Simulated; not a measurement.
# SrMg: the cost of one run

Computed with an electronic-structure code (DFT PBEsol, scalar-relativistic, plane waves, PAW, unless a step's input says otherwise).

## (1) The structure to begin with

The structure is orthorhombic, space group Pmma (No. 51). Conventional cell: a = 5.981 Å, b = 4.009 Å, c = 6.117 Å, α = 90.00°, β = 90.00°, γ = 90.00°. Sr (site symmetry mm2) is surrounded by 8 Mg at 3.54 to 3.78 Å and 4 Sr at 3.96 to 4.01 Å. Around Mg (site symmetry mm2) lie 8 Sr at 3.54 to 3.78 Å and 4 Mg at 3.78 to 4.01 Å.

Structure file:

```xyz
4
Lattice="5.9812 0.0000 0.0000 0.0000 4.0095 0.0000 0.0000 0.0000 6.1168" Properties=species:S:1:pos:R:3 pbc="T T T"
Sr    1.4953    2.0047    4.3586
Sr    4.4859    2.0047    1.7581
Mg    4.4859    0.0000    4.9579
Mg    1.4953    0.0000    1.1589
```

The structure comes from the Materials Project (structure only).

## (2) A random distortion, cell strained

What differs from the listed cell: strain xx, yy, zz, yz, xz, xy = +2.3, +1.3, -2.0, -3.0, +0.2, +1.0 %; atoms moved by 0.06 Å root mean square, at most 0.08 Å.

Input file input.yaml:

```yaml
crystal:
  lattice:
    - [6.1208513517, 0.0594536151, 0.0093307484]
    - [0.0398541815, 4.0619991225, -0.12028425]
    - [0.0095421425, -0.18350274, 5.9972365487]
  atoms:
    - { symbol: Sr, position: [0.2538854761, 0.487165402, 0.7094974764] }
    - { symbol: Sr, position: [0.7513442009, 0.5089587789, 0.2816759524] }
    - { symbol: Mg, position: [0.7474737718, 0.0018880277, 0.8058472417] }
    - { symbol: Mg, position: [0.2472965513, 0.0019877914, 0.2029776947] }
basis:
  ecutwfc: 420
kpoints:
  mp_grid: { grid: [6, 10, 6] }
hamiltonian:
  xc: pbesol
scf:
  occupations: { method: gaussian, width: 0.1 }
output:
  forces: true
  stress: true
  eigenvalues: true
```

What time and memory should one allow on 1 thread of an Arm CPU, shared host?

About 1.8 min, with a peak of 0.69 GiB.
